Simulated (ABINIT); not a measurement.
Ga3P:

```
Ga P
1.0
     0.00000    3.26427    3.26427
     3.26427    0.00000    3.26427
     3.26427    3.26427    0.00000
Ga P
3 1
Direct
  0.50000 0.50000 0.50000
  0.25000 0.25000 0.25000
  0.75000 0.75000 0.75000
  0.00000 0.00000 0.00000
```

The cell was built by a generator and needn't be a form met in nature.

Base run:

* Program: ABINIT 10.8.3 (patched build)
* Functional: LDA
* Potentials or basis: PseudoDojo NC SR LDA v0.4 stringent
* Cutoff: 1225 eV
* k mesh: 5 × 5 × 5
* Occupations: fermi-dirac, width 0.05 eV
* Spin: no spin polarisation

Its results: band gap on the k mesh none (metal or under the smearing width); pressure -43.5 GPa.

Task: The run is repeated on the same cell with these changes: functional from LDA to PBEsol; potentials or basis from PseudoDojo NC SR LDA v0.4 stringent to PseudoDojo NC SR PBEsol v0.4.1 standard; cutoff from 1225 eV to 980 eV; valence electrons from 68 to 44. What comes out?

Result: Band gap on the k mesh none (metal or under the smearing width); pressure -2.9 GPa.

Caveats: the cutoff is short for stress, so the pressure is rough (some runs); the pressure on the cell as given is tens of GPa (some runs).

Wall time of the runs with 4 atoms in the input: PBEsol single point, 71 s on one thread of Arm Neoverse V1; LDA single point, 1.8 min on one thread of Intel Xeon 6975P-C (Granite Rapids). Launch command: `abinit run.abi > log 2>&1`. This isn't a like-for-like benchmark. The hosts were shared, so the times are rough.
